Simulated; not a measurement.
# ZnO: the cost of one run

Computed with an electronic-structure code (DFT PBE+D3(BJ), scalar-relativistic, plane waves, PAW, unless a step's input says otherwise).

3 further runs of the same task are left out: 1 that didn't finish, 2 set aside as unsound or not needed.

**1. The starting structure**

It takes space group P-6m2 (No. 187, hexagonal). The conventional cell has a = 3.271 Å, b = 3.271 Å, c = 28.000 Å, α = 90.00°, β = 90.00°, γ = 120.00°. Zn (site symmetry -6m2) is surrounded by 3 O at 1.89 Å. O (site symmetry -6m2) has 3 Zn at 1.89 Å as nearest neighbours.

As a file:

```xyz
2
Lattice="3.2709 0.0000 0.0000 -1.6355 2.8327 0.0000 0.0000 0.0000 28.0000" Properties=species:S:1:pos:R:3 pbc="T T T"
Zn    0.0000    1.8885   14.0000
O     1.6355    0.9442   14.0000
```

The sheet was relaxed beforehand at this level: -3886.5666 eV a cell, gap on the mesh 1.66 eV, ionisation potential 5.17 eV, electron affinity 3.51 eV.

**2. The same atoms with PBE+D3(BJ) with spin-orbit coupling**

Along c the cell is not periodic, so the sheet has no images above or below.

input.yaml reads:

```yaml
crystal:
  lattice:
    - [3.2709157894, 0.0, 0.0]
    - [-1.6354578947, 2.8326961672, 0.0]
    - [0.0, 0.0, 28.0]
  atoms:
    - { symbol: Zn, position: [0.3333333333, 0.6666666667, 0.5] }
    - { symbol: O, position: [0.6666666667, 0.3333333333, 0.5] }
  periodic: [true, true, false]
basis:
  ecutwfc: 420
kpoints:
  mp_grid: { grid: [12, 12, 1] }
  band_path:
    path:
      - [0, 0, 0]
      - [0.5, 0, 0]
      - [0.3333333333333, 0.3333333333333, 0]
      - [0, 0, 0]
    npoints: 16
hamiltonian:
  xc: pbe
  dispersion: d3bj
scf:
  occupations: { method: gaussian, width: 0.02 }
output:
  forces: true
  stress: true
  eigenvalues: true
  populations: true
magnetization:
  noncollinear: true
  spin_orbit: true
```

Launch:

```
dft run input.yaml --threads 1 --pin off --max-ram 2560MiB --backend cpu --events-out ev --progress --plain --runs-dir out
```

What time and memory should one allow on 1 thread of Intel Xeon at 2.70GHz, shared host?

About 2.1 min, with a peak of 0.78 GiB.
